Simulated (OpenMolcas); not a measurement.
**A workflow on SiN2H4F (SMILES N[Si](N)F)**

Aim: a single-point energy (ROHF/ANO-RCC-MB), then a single-point energy (CASSCF(3,3)/ANO-RCC-VDZP), then the energy along one coordinate (CASPT2(3,3)/ANO-RCC-VDZP), then the energy along one coordinate (SC-NEVPT2(3,3)/ANO-RCC-VDZP), then the energy along one coordinate (MC-PDFT[tPBE](3,3)/ANO-RCC-VDZP) of SiN2H4F. 

Program for the calculation: OpenMolcas 26.06.

## Step 1: The system as given

SiN2H4F: 8 atoms, total charge 0, spin state doublet. As SMILES, `N[Si](N)F`. The coordinates come from a PBE0-D4/def2-TZVP relaxation. This is one conformer, not always the lowest.

Bond lengths: N1–Si2 1.712 Å, Si2–N3 1.701 Å, Si2–F4 1.611 Å, N1–H5 1.008 Å, N1–H6 1.008 Å, N3–H7 1.005 Å, N3–H8 1.009 Å. Angles: N1–Si2–N3 106.6°, N1–Si2–F4 103.4°, N3–Si2–F4 115.9°, Si2–N1–H5 119.3°, Si2–N1–H6 119.1°, Si2–N3–H7 121.7°, Si2–N3–H8 121.3°, H5–N1–H6 111.5°, H7–N3–H8 112.7°.

## Step 2: A single-point energy at ROHF/ANO-RCC-MB (DKH2) (run 1)

File struct.xyz:

```xyz
8

N     -0.814900     1.031500    -0.359900
Si     0.517200    -0.020700    -0.581300
N      0.780300    -0.793300     0.910700
F      0.045300    -0.971200    -1.794000
H     -1.331700     1.348900    -1.165000
H     -0.763800     1.744700     0.350200
H      1.648600    -1.254800     1.120500
H      0.011100    -1.142300     1.463200
```

File step1.inp:

```
* FH4N2Si Hartree-Fock

&GATEWAY
  COORD=struct.xyz
  BASIS=ANO-RCC-MB
  GROUP=NoSym

&SEWARD

&SCF
  UHF
  SPIN=2
  PRORBITALS=0

&RASSCF
  FILEORB=$Project.UnaOrb
  SPIN=2
  NACTEL=1 0 0
  INACTIVE=20
  RAS2=1
  OUTORBITALS=Canonical
  ORBLISTING=Nothing
```

Started as:

```
$ export MOLCAS_MEM=1860
$ pymolcas step1.inp > step1.log
```

Output:

```text
--- Start Module: gateway ---
[...]
--- Stop Module: gateway /rc=_RC_ALL_IS_WELL_ ---
[...]
      Basis functions           28
[...]
--- Start Module: scf ---
[...]
       Convergence after  12 Iterations
[...]
::    Total SCF energy                               -500.1481757705
[...]
      Total spin, S                                     0.5026588935
[...]
--- Stop Module: scf /rc=_RC_ALL_IS_WELL_ ---
--- Start Module: rasscf ---
[...]
      Number of active orbitals                  1
[...]
      Spin quantum number                      0.5
[...]
      Active orbitals                            1
[...]
      Number of CSFs                             1
[...]
      Number of root(s) required                 1
[...]
      Convergence after  8 iterations
[...]
      printout of CI-coefficients larger than  0.05 for root  1
      energy=    -500.147086
      conf/sym  1     Coeff  Weight
             1  u   1.00000 1.00000
      Natural orbitals and occupation numbers for root  1
      sym 1:   1.000000
      ************************************************************************************************************************
      *                                                    Final results                                                     *
[...]
::    RASSCF root number  1 Total energy:   -500.14708629
[...]
      Total electronic charge=   41.000000
      Total            charge=   -0.000000
[...]
      Dipole Moment (debye):
      Origin of the operator (angstrom)=    0.1823   -0.1898   -0.5170
                   X=  9.4176E-01               Y=  1.5214E+00               Z=  1.4933E+00           Total=  2.3305E+00
      Quadrupole Moment (debye*angstrom):
[...]
--- Stop Module: rasscf /rc=_RC_ALL_IS_WELL_ ---
[...]
```

It took 3.6 s on 1 thread of Arm Neoverse V2, shared host; peak memory 0.41 GiB.

## Step 3: A single-point energy at CASSCF(3,3)/ANO-RCC-VDZP (DKH2, RICD fitting) (run 2)

struct.xyz is that of step 2.

File step2.inp:

```
&GATEWAY
  Coord=struct.xyz
  Basis=ANO-RCC-MB
  Group=NoSym

&SEWARD

&RASSCF
  FileOrb=$CurrDir/step1.RasOrb
  Alter=2
  1 13 20
  1 22 27
  Spin=2
  Nactel=3 0 0
  Inactive=19
  Ras2=3
  OrbListing=Nothing
>>> COPY $Project.RunFile RUNFIL1
>>> COPY $Project.RasOrb INPORB

&GATEWAY
  Coord=struct.xyz
  Basis=ANO-RCC-VDZP
  Group=NoSym
  RICD

&SEWARD
>>> COPY $Project.RunFile RUNFIL2

&EXPBAS

&RASSCF
  FileOrb=$Project.ExpOrb
  Spin=2
  Nactel=3 0 0
  Inactive=19
  Ras2=3
  OrbListing=Nothing
```

Started as:

```
$ export MOLCAS_MEM=1860
$ pymolcas step2.inp > step2.log
```

Output:

```text
--- Start Module: gateway ---
[...]
--- Stop Module: gateway /rc=_RC_ALL_IS_WELL_ ---
[...]
      Basis functions           28
[...]
      Number of active orbitals                  3
[...]
      Spin quantum number                      0.5
[...]
      Active orbitals                            3
[...]
      Number of CSFs                             8
[...]
      Number of root(s) required                 1
[...]
      Convergence after 17 iterations
[...]
      printout of CI-coefficients larger than  0.05 for root  1
      energy=    -500.163095
      conf/sym  111     Coeff  Weight
             1  2u0   0.99540 0.99083
             8  0u2   0.09540 0.00910
      Natural orbitals and occupation numbers for root  1
      sym 1:   1.981721   1.000000   0.018279
      ************************************************************************************************************************
      *                                                    Final results                                                     *
[...]
::    RASSCF root number  1 Total energy:   -500.16309489
[...]
      Basis functions           80
[...]
--- Start Module: expbas ---
[...]
--- Stop Module: expbas /rc=_RC_ALL_IS_WELL_ ---
--- Start Module: rasscf ---
[...]
      Convergence after 16 iterations
[...]
      Natural orbitals and occupation numbers for root  1
      sym 1:   1.983394   1.000003   0.016603
      ************************************************************************************************************************
      *                                                    Final results                                                     *
[...]
::    RASSCF root number  1 Total energy:   -500.54203191
[...]
      Total electronic charge=   41.000000
      Total            charge=   -0.000000
[...]
      Dipole Moment (debye):
      Origin of the operator (angstrom)=    0.1823   -0.1898   -0.5170
                   X=  2.0630E-01               Y=  1.1770E+00               Z=  1.9459E+00           Total=  2.2835E+00
      Quadrupole Moment (debye*angstrom):
[...]
--- Stop Module: rasscf /rc=_RC_ALL_IS_WELL_ ---
[...]
```

It took 8.4 s on 1 thread of Arm Neoverse V2, shared host; peak memory 0.41 GiB.

## Step 4: The energy along one coordinate at CASPT2(3,3)/ANO-RCC-VDZP (DKH2, RICD fitting, ipea shift 0.25 Eh, pt2 variant SS) (run 3)

File step3.input:

```
>>> COPY $CurrDir/step2.RasOrb $Project.RasOrb
>>> ForEach K in (1, 2, 3, 4, 5, 6, 7, 8, 9)
&gateway
coord=$CurrDir/point$K.xyz
basis=ANO-RCC-VDZP
group=NoSym
ricd
&seward
&rasscf
fileorb=$Project.RasOrb
spin=2
nactel=3 0 0
inactive=19
ras2=3
orblisting=Nothing
&caspt2
imaginary=0.2
frozen=8
>>> EndDo
```

Started as:

```
$ export MOLCAS_MEM=1860
$ pymolcas step3.input > step3.log
```

Output:

```text
[...]
      Basis functions           80
[...]
      Number of active orbitals                  3
[...]
      Spin quantum number                      0.5
[...]
      Active orbitals                            3
[...]
      Number of CSFs                             8
[...]
      Number of root(s) required                 1
[...]
      Convergence after 12 iterations
[...]
      printout of CI-coefficients larger than  0.05 for root  1
      energy=    -500.530124
      conf/sym  111     Coeff  Weight
             1  2u0   0.99713 0.99427
             8  0u2   0.07567 0.00573
      Natural orbitals and occupation numbers for root  1
      sym 1:   1.988540   1.000002   0.011458
      ************************************************************************************************************************
      *                                                    Final results                                                     *
[...]
::    RASSCF root number  1 Total energy:   -500.53012393
[...]
      E2 (Variational):          -0.6170200471
[...]
::    CASPT2 Root  1     Total energy:   -501.14714398
[...]
      Convergence after 11 iterations
[...]
      Natural orbitals and occupation numbers for root  1
      sym 1:   1.983392   1.000003   0.016605
      ************************************************************************************************************************
      *                                                    Final results                                                     *
[...]
      Convergence after 15 iterations
[...]
      Natural orbitals and occupation numbers for root  1
      sym 1:   1.838532   1.000031   0.161437
      ************************************************************************************************************************
      *                                                    Final results                                                     *
[...]
      Convergence after 18 iterations
[...]
      Natural orbitals and occupation numbers for root  1
      sym 1:   1.663903   0.999094   0.337003
      ************************************************************************************************************************
      *                                                    Final results                                                     *
[...]
      Convergence after 23 iterations
[...]
::    RASSCF root number  1 Total energy:   -500.39181916
[...]
::    CASPT2 Root  1     Total energy:   -500.99550984
[...]
      Convergence after 13 iterations
[...]
::    RASSCF root number  1 Total energy:   -500.39504968
[...]
      E2 (Variational):          -0.6020951127
[...]
::    CASPT2 Root  1     Total energy:   -500.99714479
[...]
```

Run time: 54 s. Hardware: 1 thread of Arm Neoverse V2, shared host; peak memory 0.087 GiB.

The scan, from its lowest point:

```
H5–N1 (Å)  energy (kJ/mol)
    0.907             31.1
    1.008              0.0
    1.109             16.6
    1.260             82.5
    1.462            192.8
    1.714            317.8
    2.016            422.2
    2.419            429.2
    3.024            425.0
```

## Step 5: The energy along one coordinate at SC-NEVPT2(3,3)/ANO-RCC-VDZP (DKH2, RICD fitting, pt2 variant SC-NEVPT2) (run 4)

File step4.input:

```
>>> COPY $CurrDir/step2.RasOrb $Project.RasOrb
>>> ForEach K in (1, 2, 3, 4, 5, 6, 7, 8, 9)
&GATEWAY
Coord=$CurrDir/point$K.xyz
Basis=ANO-RCC-VDZP
Group=NoSym
RICD
&SEWARD
&RASSCF
FileOrb=$Project.RasOrb
Spin=2
Nactel=3 0 0
Inactive=19
Ras2=3
OrbListing=Nothing
&CASPT2
SC-NEVPT2
Frozen=8
>>> EndDo
```

Started as:

```
$ export MOLCAS_MEM=1860
$ pymolcas step4.input > step4.log
```

Output:

```text
[...]
      Basis functions           80
[...]
      Number of active orbitals                  3
[...]
      Spin quantum number                      0.5
[...]
      Active orbitals                            3
[...]
      Number of CSFs                             8
[...]
      Number of root(s) required                 1
[...]
      Convergence after 12 iterations
[...]
      printout of CI-coefficients larger than  0.05 for root  1
      energy=    -500.530124
      conf/sym  111     Coeff  Weight
             1  2u0   0.99713 0.99427
             8  0u2   0.07567 0.00573
      Natural orbitals and occupation numbers for root  1
      sym 1:   1.988540   1.000002   0.011458
      ************************************************************************************************************************
      *                                                    Final results                                                     *
[...]
::    RASSCF root number  1 Total energy:   -500.53012393
[...]
      E2 (Variational):          -0.6134929842
[...]
::    SC-NEVPT2 Root  1     Total energy:   -501.14298920
[...]
      Convergence after 11 iterations
[...]
      Natural orbitals and occupation numbers for root  1
      sym 1:   1.983392   1.000003   0.016605
      ************************************************************************************************************************
      *                                                    Final results                                                     *
[...]
      Convergence after 15 iterations
[...]
      Natural orbitals and occupation numbers for root  1
      sym 1:   1.838532   1.000031   0.161437
      ************************************************************************************************************************
      *                                                    Final results                                                     *
[...]
      Convergence after 18 iterations
[...]
      Natural orbitals and occupation numbers for root  1
      sym 1:   1.663903   0.999094   0.337003
      ************************************************************************************************************************
      *                                                    Final results                                                     *
[...]
      Convergence after 23 iterations
[...]
::    RASSCF root number  1 Total energy:   -500.39181916
[...]
::    SC-NEVPT2 Root  1     Total energy:   -500.99180583
[...]
      Convergence after 13 iterations
[...]
::    RASSCF root number  1 Total energy:   -500.39504968
[...]
      Reference weight:           0.84741
[...]
::    SC-NEVPT2 Root  1     Total energy:   -500.99376647
[...]
```

It took 52 s on 1 thread of Arm Neoverse V2, shared host; peak memory 0.087 GiB.

The scan, from its lowest point:

```
H5–N1 (Å)  energy (kJ/mol)
    0.907             32.9
    1.008              0.0
    1.109             15.0
    1.260             79.4
    1.462            189.9
    1.714            317.9
    2.016            426.1
    2.419            429.9
    3.024            424.7
```

## Step 6: An energy scan at MC-PDFT[tPBE](3,3)/ANO-RCC-VDZP (DKH2, RICD fitting) (run 5)

File step5.input:

```
>>> EXPORT MOLCAS_PRINT=2
>>> COPY $CurrDir/step2.RasOrb $Project.RasOrb
>>> ForEach K in (1, 2, 3, 4, 5, 6, 7, 8, 9)

&GATEWAY
  Coord=$CurrDir/point$K.xyz
  Basis=ANO-RCC-VDZP
  Group=NoSym
  RICD

&SEWARD

&RASSCF
  FileOrb=$Project.RasOrb
  Spin=2
  Nactel=3 0 0
  Inactive=19
  Ras2=3
  OrbListing=Nothing

&MCPDFT
  KSDFT=T:PBE
>>> EndDo
```

Started as:

```
$ export MOLCAS_MEM=1860
$ pymolcas step5.input > step5.log
```

Output:

```text
[...]
      Basis functions           80
[...]
      Number of active orbitals                  3
[...]
      Spin quantum number                      0.5
[...]
      Active orbitals                            3
[...]
      Number of CSFs                             8
[...]
      Number of root(s) required                 1
[...]
      Convergence after 12 iterations
[...]
      printout of CI-coefficients larger than  0.05 for root  1
      energy=    -500.530124
      conf/sym  111     Coeff  Weight
             1  2u0   0.99713 0.99427
             8  0u2   0.07567 0.00573
      Natural orbitals and occupation numbers for root  1
      sym 1:   1.988540   1.000002   0.011458
      ************************************************************************************************************************
      *                                                    Final results                                                     *
[...]
::    RASSCF root number  1 Total energy:   -500.53012393
[...]
::    MCPDFT root number  1 Total energy:   -501.74924296
[...]
      Convergence after 11 iterations
[...]
      Natural orbitals and occupation numbers for root  1
      sym 1:   1.983392   1.000003   0.016605
      ************************************************************************************************************************
      *                                                    Final results                                                     *
[...]
      Convergence after 15 iterations
[...]
      Natural orbitals and occupation numbers for root  1
      sym 1:   1.838532   1.000031   0.161437
      ************************************************************************************************************************
      *                                                    Final results                                                     *
[...]
      Convergence after 18 iterations
[...]
      Natural orbitals and occupation numbers for root  1
      sym 1:   1.663903   0.999094   0.337003
      ************************************************************************************************************************
      *                                                    Final results                                                     *
[...]
      Convergence after 23 iterations
[...]
::    RASSCF root number  1 Total energy:   -500.39181916
[...]
::    MCPDFT root number  1 Total energy:   -501.59189961
[...]
      Convergence after 13 iterations
[...]
::    RASSCF root number  1 Total energy:   -500.39504968
[...]
      Total electronic charge=   41.000000
      Total            charge=   -0.000000
[...]
::    MCPDFT root number  1 Total energy:   -501.59413164
[...]
```

Wall time 59 s (1 thread of Arm Neoverse V2, shared host); peak memory 0.087 GiB.

The scan, from its lowest point:

```
H5–N1 (Å)  energy (kJ/mol)
    0.907             31.6
    1.008              0.0
    1.109             15.9
    1.260             81.0
    1.462            192.0
    1.714            322.1
    2.016            437.4
    2.419            444.7
    3.024            438.9
```

## Step 7: What came out

```
                                                         quantity          value
                             run 1, ROHF/ANO-RCC-MB: total energy  -500.14709 Eh
                            run 1, ROHF/ANO-RCC-MB: dipole moment         2.33 D
                    run 2, CASSCF(3,3)/ANO-RCC-VDZP: total energy  -500.54203 Eh
  run 2, CASSCF(3,3)/ANO-RCC-VDZP: dipole moment (CASSCF density)         2.28 D
       run 3, CASPT2(3,3)/ANO-RCC-VDZP: lowest energy of the scan  -501.15900 Eh
    run 4, SC-NEVPT2(3,3)/ANO-RCC-VDZP: lowest energy of the scan  -501.15553 Eh
run 5, MC-PDFT[tPBE](3,3)/ANO-RCC-VDZP: lowest energy of the scan  -501.76129 Eh
```

In words: Mulliken charges (run 2, CASSCF(3,3)/ANO-RCC-VDZP) run from -0.51 on F4 to +1.02 on Si2; they depend strongly on the basis. The run (run 3, CASPT2(3,3)/ANO-RCC-VDZP) may have ended on a state above the lowest. The run (run 4, SC-NEVPT2(3,3)/ANO-RCC-VDZP) may have ended on a state above the lowest. The run (run 5, MC-PDFT[tPBE](3,3)/ANO-RCC-VDZP) may have ended on a state above the lowest.
